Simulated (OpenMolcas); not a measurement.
# Os⁵⁺ among point charges: CASSCF and CASPT2 levels and susceptibility

Aim: the splitting of the states of Os⁵⁺ in the field of 6 point charges, its lowest levels with spin-orbit coupling and its magnetic susceptibility.

The numbers are computed with OpenMolcas 26.06 (state-averaged CASSCF and CASPT2, spin-orbit coupling by RASSI with atomic mean-field integrals), except any that are marked as measured or tabulated.

## 1. Starting point

```
Species                           : Os⁵⁺ (osmium, Z = 76, 71 electrons)
Basis                             : ANO-RCC-VDZP [7s6p4d2f1g], 68 functions
Scalar Hamiltonian                : DKH2, point nucleus
Inactive shells                   : 1s 2s 2p 3s 3p 3d 4s 4p 4d 4f 5s 5p
Active space                      : 3 electrons in 5 orbitals (5d)
Some configurations of this space : 5d³
Orbitals                          : optimised for each spin and parity, averaged over all roots
```

Outer shells as boxes (Hund's rule):

5d3
```
5d [↑ ][↑ ][↑ ][  ][  ]
```

The ion sits among 6 point charges of -1.7 e arranged as a trigonal antiprism (D3d), 1.95 Å from the ion, with a polar angle of 64.6° against the regular 54.74°.

The work runs as a chain of OpenMolcas steps in one folder; each step below is one input file. Labels, J, g values, rates, χT and fits are worked out afterwards by a script from the matrices that RASSI stores. The input lists half of the charges; inversion (Group=XYZ) makes the rest.

## 2. Basis and integrals

The input, a.inp:

```
&GATEWAY
Coord
1

Os 0.0 0.0 0.0
Basis=ANO-RCC-VDZP
Group=XYZ
NoMove
AngMom=0.0 0.0 0.0
AMFI
XField
3 Angstrom 0
0.000000 1.761329 0.836792 -1.700000
1.525356 -0.880664 0.836792 -1.700000
1.525356 0.880664 -0.836792 -1.700000
&SEWARD
```

On the command line:

```bash
> OMP_NUM_THREADS=1 MOLCAS_MEM=1689 MOLCAS_PROJECT=a pymolcas a.inp > a.log
```

Log:

```text
Basis set label: OS.ANO-RCC...7S6P4D2F1G.

      Electronic valence basis set:
      ------------------
      Associated Effective Charge  76.000000 au
      Associated Actual Charge     76.000000 au
      Nuclear Model: Point charge

      Shell  nPrim  nBasis  Cartesian Spherical Contaminant
         s      24       7        X
         p      21       6        X
         d      15       4                 X
         f      11       2                 X
         g       4       1                 X
                  Relativistic Douglas-Kroll-Hess integrals:
                    - DKH order of Hamiltonian: 2
                    - DKH order of Properties : 0
                  Atomic mean-field integrals
```

## 3. CASSCF: quartets of even parity, 10 roots

The input, a.inp:

```
&RASSCF
FileOrb=start.orb
Symmetry=1
Spin=4
nActEl=3 0 0
Inactive=15 19
Ras2=5 0
CIRoot=10 10 1
SDav=10
CIMx=300
Iter=120 100
PrWF=0.3
OrbListing=Nothing
MaxOrb=0
>>> COPY $Project.JobIph JOB001
```

On the command line:

```bash
> OMP_NUM_THREADS=1 MOLCAS_MEM=1689 MOLCAS_PROJECT=a pymolcas a.inp > a.log
```

start.orb holds the contracted functions of the basis, ordered by shell, or the orbitals of the step before.

Log, cut to the lines that bear on the results:

```text
[...]
      Number of active orbitals                  5
[...]
      Spin quantum number                      1.5
[...]
      Active orbitals                            5   0
[...]
      Number of CSFs                            10
      Number of root(s) required                10
[...]
      Convergence after  8 iterations
[...]
      Natural orbitals and occupation numbers for root  1
      sym 1:   0.000381   0.000381   0.999619   0.999619   1.000000
      Natural orbitals and occupation numbers for root  2
      sym 1:   0.499999   0.500001   1.000000   0.499999   0.500001
      Natural orbitals and occupation numbers for root  3
      sym 1:   0.600740   0.399260   0.399260   0.600740   1.000000
::    RASSCF root number  1 Total energy: -17246.16613932
::    RASSCF root number  2 Total energy: -17246.12722407
::    RASSCF root number  3 Total energy: -17246.11349065
[...]
::    RASSCF root number  7 Total energy: -17246.09377518
::    RASSCF root number  8 Total energy: -17246.05836006
::    RASSCF root number  9 Total energy: -17246.00119202
::    RASSCF root number 10 Total energy: -17246.00119193
```

## 4. CASSCF: doublets of even parity, 40 roots

The input, a.inp:

```
&RASSCF
FileOrb=start.orb
Symmetry=1
Spin=2
nActEl=3 0 0
Inactive=15 19
Ras2=5 0
CIRoot=40 40 1
SDav=40
CIMx=300
Iter=120 100
PrWF=0.3
OrbListing=Nothing
MaxOrb=0
>>> COPY $Project.JobIph JOB002
```

On the command line:

```bash
> OMP_NUM_THREADS=1 MOLCAS_MEM=1689 MOLCAS_PROJECT=a pymolcas a.inp > a.log
```

Log, cut to the lines that bear on the results:

```text
[...]
      Number of active orbitals                  5
[...]
      Spin quantum number                      0.5
[...]
      Active orbitals                            5   0
[...]
      Number of CSFs                            40
      Number of root(s) required                40
[...]
      Convergence after  7 iterations
[...]
      Natural orbitals and occupation numbers for root  1
      sym 1:   0.031347   0.941562   1.612623   0.385806   0.028663
      Natural orbitals and occupation numbers for root  2
      sym 1:   0.050360   0.372167   1.606354   0.957144   0.013975
      Natural orbitals and occupation numbers for root  3
      sym 1:   0.010430   0.999024   0.981093   0.999024   0.010430
::    RASSCF root number  1 Total energy: -17246.09641851
::    RASSCF root number  2 Total energy: -17246.09641850
::    RASSCF root number  3 Total energy: -17246.09467308
[...]
::    RASSCF root number 27 Total energy: -17245.95652435
::    RASSCF root number 28 Total energy: -17245.95271353
::    RASSCF root number 29 Total energy: -17245.95271351
::    RASSCF root number 30 Total energy: -17245.94040380
```

## 5. RASSI: spin-orbit coupling between the states

The input, a.inp:

```
&RASSI
NrOfJobIphs=2 10 40
1 2 3 4 5 6 7 8 9 10
1 2 3 4 5 6 7 8 9 10 11 12 13 14 15 16 17 18 19 20 21 22 23 24 25 26 27
28 29 30 31 32 33 34 35 36 37 38 39 40
IphNames
JOB001
JOB002
EJob
SpinOrbit
DIPRint=1.0
SOCoupling=1000.0
Subsets=2
Property=9
'ANGMOM' 1 'ANGMOM' 2 'ANGMOM' 3 'MLTPL  1' 1 'MLTPL  1' 2 'MLTPL  1' 3
'AMFI' 1 'AMFI' 2 'AMFI' 3
SOProperty=3
'ANGMOM' 1 'ANGMOM' 2 'ANGMOM' 3
```

Log:

```text
SPIN-FREE ENERGIES:
  (Shifted by EMIN (a.u.) =     -17246.1661393173)

 SF State       Relative EMIN(au)   Rel lowest level(eV)    D:o, cm**(-1)      L_eff

     1             0.0000000000        0.0000000000              0.0000         2.8
     2             0.0389152516        1.0589379420           8540.9105         3.0
     3             0.0526486656        1.4326431748          11555.0465         2.8
     4             0.0526486843        1.4326436829          11555.0506         2.8
    11             0.0697208091        1.8971998661          15301.9489         4.0
    12             0.0697208209        1.8972001874          15301.9515         4.0
     5             0.0714497590        1.9442469901          15681.4095         2.3
    13             0.0714662323        1.9446952505          15685.0250         4.4
     6             0.0723640987        1.9691274388          15882.0839         2.9
     7             0.0723641391        1.9691285392          15882.0928         2.9
    14             0.0838699888        2.2822186607          18407.3349         3.6
    15             0.0838700066        2.2822191438          18407.3388         3.6
    16             0.1006540348        2.7389358181          22091.0072         3.2
    17             0.1006540827        2.7389371226          22091.0177         3.2
    18             0.1064087836        2.8955305095          23354.0285         4.1
    19             0.1064088234        2.8955315946          23354.0373         4.1
    20             0.1076823022        2.9301847175          23633.5336         3.9
     8             0.1077792616        2.9328231179          23654.8137         2.3
    21             0.1127344660        3.0676610984          24742.3554         4.3
    22             0.1278107112        3.4779066295          28051.2087         4.0
    23             0.1295915706        3.5263662824          28442.0622         4.2
    24             0.1295915782        3.5263664894          28442.0639         4.2
    25             0.1330760064        3.6211826092          29206.8074         4.5
    26             0.1391355508        3.7860712143          30536.7237         4.3
    27             0.1449481820        3.9442409656          31812.4488         3.7
    28             0.1449482249        3.9442421333          31812.4582         3.7
    29             0.1547861549        4.2119458454          33971.6343         3.6
    30             0.1547861736        4.2119463552          33971.6384         3.6
    31             0.1587543707        4.3199264992          34842.5570         2.9
    32             0.1587544012        4.3199273294          34842.5637         2.9
    33             0.1609859674        4.3806513387          35332.3358         2.1
     9             0.1649472927        4.4884444917          36201.7463         1.5
    10             0.1649473887        4.4884471043          36201.7673         1.5
    34             0.1757800222        4.7832180782          38579.2556         2.5
    35             0.1779161649        4.8413454828          39048.0847         4.5
    36             0.1779161759        4.8413457807          39048.0871         4.5
    37             0.2096149651        5.7039137776          46005.1672         3.3
    38             0.2134257917        5.8076116520          46841.5470         4.6
    39             0.2134258095        5.8076121366          46841.5509         4.6
    40             0.2257355151        6.1425762908          49543.2190         3.0
Eigenvalues of complex Hamiltonian:
   -----------------------------------
  (Shifted by EMIN (a.u.) =     -17246.1661393173)

 SO State       Relative EMIN(au)   Rel lowest level(eV)    D:o, cm**(-1)     J-value

     1            -0.0358839971        0.0000000000              0.0000         1.5
     2            -0.0358839971        0.0000000000              0.0000         1.5
     3            -0.0232849050        0.3428387593           2765.1811         1.7
     4            -0.0232849050        0.3428387593           2765.1811         1.7
     5             0.0057166186        1.1320104196           9130.2798         1.8
     6             0.0057166186        1.1320104196           9130.2798         1.8
     7             0.0115034424        1.2894779171          10400.3408         2.0
     8             0.0115034424        1.2894779171          10400.3408         2.0
     9             0.0249180922        1.6545091364          13344.5161         2.2
    10             0.0249180922        1.6545091364          13344.5161         2.2
    11             0.0320272115        1.8479581270          14904.7875         2.7
    12             0.0320272115        1.8479581270          14904.7875         2.7
    13             0.0369162520        1.9809956953          15977.8078         2.9
    14             0.0369162520        1.9809956953          15977.8078         2.9
    15             0.0386892371        2.0292410778          16366.9331         3.4
    16             0.0386892371        2.0292410778          16366.9331         3.4
    17             0.0421414708        2.1231811435          17124.6108         3.0
    18             0.0421414708        2.1231811435          17124.6108         3.0
    19             0.0423065613        2.1276734851          17160.8440         3.3
    20             0.0423065613        2.1276734851          17160.8440         3.3
    21             0.0474036320        2.2663718451          18279.5217         2.5
    22             0.0474036320        2.2663718451          18279.5217         2.5
    23             0.0568512763        2.5234553409          20353.0399         3.3
    24             0.0568512763        2.5234553409          20353.0399         3.3
    25             0.0614226618        2.6478490774          21356.3431         2.2
    26             0.0614226618        2.6478490774          21356.3431         2.2
    27             0.0696517305        2.8717734446          23162.4149         2.9
    28             0.0696517305        2.8717734446          23162.4149         2.9
    29             0.0730513788        2.9642825888          23908.5515         2.4
    30             0.0730513788        2.9642825888          23908.5515         2.4
    31             0.0741358107        2.9937914838          24146.5568         2.8
    32             0.0741358107        2.9937914838          24146.5568         2.8
    33             0.0809874463        3.1802339850          25650.3169         3.2
    34             0.0809874463        3.1802339850          25650.3169         3.2
    35             0.0837737514        3.2560532107          26261.8402         3.1
    36             0.0837737514        3.2560532107          26261.8402         3.1
    37             0.0893598094        3.4080575913          27487.8382         3.3
    38             0.0893598094        3.4080575913          27487.8382         3.3
    39             0.0958733902        3.5853011552          28917.4040         3.1
    40             0.0958733902        3.5853011552          28917.4040         3.1
    41             0.0979046952        3.6405757794          29363.2239         3.6
Weights of the five most important spin-orbit-free states for each spin-orbit state.

 SO State  Total energy (au)           Spin-free states, spin, and weights
 -------------------------------------------------------------------------------------------------------
    1        -0.035884       1 1.5  0.5317    2 1.5  0.1808    3 1.5  0.0276    4 1.5  0.0276   16 0.5  0.0265
    2        -0.035884       1 1.5  0.5317    2 1.5  0.1808    3 1.5  0.0276    4 1.5  0.0276   16 0.5  0.0265
    3        -0.023285       1 1.5  0.6710    4 1.5  0.0967    3 1.5  0.0967   17 0.5  0.0159   16 0.5  0.0159
    4        -0.023285       1 1.5  0.6710    4 1.5  0.0967    3 1.5  0.0967   17 0.5  0.0159   16 0.5  0.0159
    5         0.005717       1 1.5  0.2014    2 1.5  0.1985    5 1.5  0.1667    3 1.5  0.0677    4 1.5  0.0677
    6         0.005717       1 1.5  0.2014    2 1.5  0.1985    5 1.5  0.1667    3 1.5  0.0677    4 1.5  0.0677
    7         0.011503       2 1.5  0.2202    4 1.5  0.1221    3 1.5  0.1221    6 1.5  0.0963    7 1.5  0.0963
    8         0.011503       2 1.5  0.2202    4 1.5  0.1221    3 1.5  0.1221    6 1.5  0.0963    7 1.5  0.0963
    9         0.024918       2 1.5  0.3081    3 1.5  0.1585    4 1.5  0.1585    6 1.5  0.1125    7 1.5  0.1125
   10         0.024918       2 1.5  0.3081    3 1.5  0.1585    4 1.5  0.1585    6 1.5  0.1125    7 1.5  0.1125
   11         0.032027       3 1.5  0.2237    4 1.5  0.2237    2 1.5  0.1560    1 1.5  0.0842    6 1.5  0.0532
   12         0.032027       3 1.5  0.2237    4 1.5  0.2237    2 1.5  0.1560    1 1.5  0.0842    6 1.5  0.0532
```

These steps took 11 s in all on 1 thread of Arm Neoverse V1, shared host.

Spin-free states, with their symmetry labels:

```
state  degeneracy  E (cm-1)  free-ion L (%)
  4A2           1         0          F (86)
  4A1           1      8541         F (100)
   4E           2     11555          F (90)
   2E           2     15302          G (44)
  4A2           1     15681          F (55)
  2A2           1     15685          H (52)
   4E           2     15882          F (91)
   2E           2     18407          G (28)
   2E           2     22091          G (48)
   2E           2     23354          H (51)
  2A1           1     23634          G (80)
  4A2           1     23655          F (59)
  2A1           1     24742          G (66)
  2A1           1     28051          H (38)
   2E           2     28442          H (47)
  2A2           1     29207          H (74)
  2A2           1     30537          H (42)
   2E           2     31812          G (40)
   2E           2     33972          H (32)
   2E           2     34843          D (47)
  2A2           1     35332          P (75)
   4E           2     36202          P (81)
  2A1           1     38579          D (81)
   2E           2     39048          H (63)
```

With spin-orbit coupling:

```csv
E (cm-1),Degeneracy,Label,2S+1,g
0.0,2,E3/2,4,0.00 0.00 1.55
2765,2,E1/2,4,0.83 1.54 1.54
9130,2,E3/2,4,0.00 0.00 3.19
10400,2,E1/2,4,0.36 0.36 2.42
13345,2,E1/2,4,0.07 0.07 0.93
14905,2,E1/2,4,1.51 1.51 3.59
15978,2,E3/2,4,0.00 0.00 2.21
16367,2,E1/2,2,1.19 1.91 1.91
17125,2,E1/2,4,1.15 1.15 2.79
17161,2,E3/2,2,0.00 0.00 3.46
18280,2,E1/2,4,0.01 0.01 1.55
20353,2,E1/2,2,2.26 2.26 2.85
21356,2,E3/2,4,0.00 0.00 4.18
23162,2,E1/2,4,1.81 1.81 2.54
23909,2,E3/2,4,0.00 0.00 3.95
24147,2,E1/2,4,3.00 3.00 3.97
25650,2,E3/2,4,0.00 0.00 1.82
26262,2,E1/2,4,0.93 2.54 2.54
27488,2,E1/2,2,0.07 0.37 0.37
28917,2,E3/2,4,0.00 0.00 0.30
29363,2,E1/2,4,0.77 3.35 3.35
29877,2,E1/2,2,0.39 0.97 0.97
31965,2,E1/2,2,0.90 0.90 1.16
32589,2,E1/2,2,0.64 0.64 2.23
```

The table of states holds 24 of 33 computed; the rest, higher up, is left out. Principal g values are given for doublets only; a zero marks a field direction without first-order Zeeman splitting.

Powder χT (cm³ K/mol): 0.08 at 2 K, 0.08 at 5 K, 0.08 at 10 K, 0.08 at 20 K, 0.08 at 50 K, 0.09 at 100 K, 0.10 at 150 K, 0.11 at 200 K, 0.12 at 250 K, 0.13 at 300 K.

Orbitals of the lowest block (energies include the constant potential of the surroundings):

```
shell     space  energy (hartree)  mean occupation  ⟨r²⟩ (bohr²)
   1s  inactive        -2723.2982            2.000      0.000402
   2s  inactive         -479.5831            2.000       0.00656
   2p  inactive         -419.4094            6.000       0.00546
   3s  inactive         -113.6276            2.000        0.0428
   3p  inactive          -95.5295            6.000        0.0435
   3d  inactive          -74.3762           10.000        0.0364
   4s  inactive          -24.8669            2.000         0.211
   4p  inactive          -18.7917            6.000         0.239
   4d  inactive          -10.9151           10.000         0.277
   4f  inactive           -2.1502           14.000         0.368
   5s  inactive           -3.4516            2.000          1.15
   5p  inactive           -1.7299            6.000          1.47
   5d      RAS2                              3.000          2.55
```

## 6. CASPT2: IPEA 0.25, imaginary shift 0.1 (closed shells correlated: 5s 5p)

The input, a.inp:

```
>>> COPY JOB001 $Project.JobIph
&CASPT2
Multistate=10 1 2 3 4 5 6 7 8 9 10
NoMult
Frozen=14 16
IPEA=0.25
Imaginary=0.1
MaxIter=60
WThr=0.0 0.3 0.05
PrWF=0.5
NoMix
>>> COPY JOB002 $Project.JobIph
&CASPT2
Multistate=40 1 2 3 4 5 6 7 8 9 10 11 12 13 14 15 16 17 18 19 20 21 22
23 24 25 26 27 28 29 30 31 32 33 34 35 36 37 38 39 40
NoMult
Frozen=14 16
IPEA=0.25
Imaginary=0.1
MaxIter=60
WThr=0.0 0.3 0.05
PrWF=0.5
NoMix
```

On the command line:

```bash
> OMP_NUM_THREADS=1 MOLCAS_MEM=1689 MOLCAS_PROJECT=a pymolcas a.inp > a.log
```

Log, cut to the lines that bear on the results:

```text
[...]
      Active orbitals                            5   0
[...]
      E2 (Variational):          -0.1698859566
      Total energy:          -17246.3360252739
[...]
::    CASPT2 Root  1     Total energy: -17246.33602527
::    CASPT2 Root  2     Total energy: -17246.29706694
[...]
::    CASPT2 Root 27     Total energy: -17246.13734329
::    CASPT2 Root 28     Total energy: -17246.12645242
::    CASPT2 Root 29     Total energy: -17246.12646826
::    CASPT2 Root 30     Total energy: -17246.12156176
```

This run: 5.5 s of run time, 1 thread of Arm Neoverse V1, shared host.

SS-CASPT2: lowest energy less the reference's lowest, -0.1699 hartree; reference weights 0.965 to 0.973.

States without spin-orbit coupling:

```
state  degeneracy  E (cm-1)  free-ion L (%)
  4A2           1         0          F (86)
  4A1           1      8550         F (100)
   4E           2     11400          F (90)
   2E           2     14134          G (44)
  2A2           1     14659          H (52)
  4A2           1     15373          F (55)
   4E           2     16100          F (91)
   2E           2     16763          G (28)
   2E           2     20553          G (48)
   2E           2     22240          H (51)
  2A1           1     22251          G (80)
  4A2           1     23261          F (59)
  2A1           1     23629          G (66)
  2A1           1     26547          H (38)
   2E           2     27148          H (47)
  2A2           1     28025          H (74)
  2A2           1     29324          H (42)
   2E           2     30543          G (40)
   2E           2     32462          D (47)
   2E           2     32663          H (32)
  2A2           1     33101          P (75)
   4E           2     35271          P (81)
  2A1           1     36239          D (81)
   2E           2     38317          H (63)
```

With spin-orbit coupling:

| E (cm-1) | Degeneracy | Label | 2S+1 | g |
| --- | --- | --- | --- | --- |
| 0 | 2 | E3/2 | 4 | 0.00 0.00 1.54 |
| 2860 | 2 | E1/2 | 4 | 0.87 1.47 1.47 |
| 8990 | 2 | E3/2 | 4 | 0.00 0.00 3.09 |
| 10350 | 2 | E1/2 | 4 | 0.27 0.27 2.42 |
| 13460 | 2 | E1/2 | 4 | 0.08 0.08 0.85 |
| 14770 | 2 | E1/2 | 4 | 1.95 1.95 3.14 |
| 15740 | 2 | E3/2 | 4 | 0.00 0.00 1.14 |
| 15810 | 2 | E1/2 | 2 | 0.45 2.52 2.52 |
| 16750 | 2 | E3/2 | 4 | 0.00 0.00 3.64 |
| 16880 | 2 | E1/2 | 4 | 1.56 1.56 2.37 |
| 18060 | 2 | E1/2 | 4 | 0.69 0.69 0.91 |
| 20020 | 2 | E1/2 | 2 | 1.84 1.84 2.97 |
| 20840 | 2 | E3/2 | 4 | 0.00 0.00 3.67 |
| 22790 | 2 | E1/2 | 4 | 1.16 1.16 2.17 |
| 23430 | 2 | E3/2 | 4 | 0.00 0.00 3.80 |
| 23900 | 2 | E1/2 | 4 | 2.90 2.90 4.37 |
| 25430 | 2 | E3/2 | 4 | 0.00 0.00 1.87 |
| 25760 | 2 | E1/2 | 4 | 0.96 2.47 2.47 |
| 26770 | 2 | E1/2 | 2 | 0.36 0.37 0.37 |
| 28440 | 2 | E3/2 | 4 | 0.00 0.00 0.62 |
| 28770 | 2 | E1/2 | 2 | 0.53 0.79 0.79 |
| 29190 | 2 | E1/2 | 4 | 0.31 3.12 3.12 |
| 31110 | 2 | E1/2 | 2 | 0.96 1.21 1.21 |
| 31840 | 2 | E1/2 | 2 | 0.89 0.89 2.39 |

Powder χT (cm³ K/mol): 0.07 at 2 K, 0.08 at 5 K, 0.08 at 10 K, 0.08 at 20 K, 0.08 at 50 K, 0.09 at 100 K, 0.10 at 150 K, 0.11 at 200 K, 0.12 at 250 K, 0.13 at 300 K.

## 7. The methods side by side

A. CASSCF
B. SS-CASPT2, IPEA 0.25, imaginary shift 0.1 (closed shells correlated: 5s 5p)

```
method  ground state  first state of that spin (cm-1)  first gap with spin-orbit (cm-1)  χT at 300 K
     A           4A2                         4A1 8541                            2765.2         0.13
     B           4A2                         4A1 8550                            2858.4         0.13
```

(Continued in part 2 of 2.)
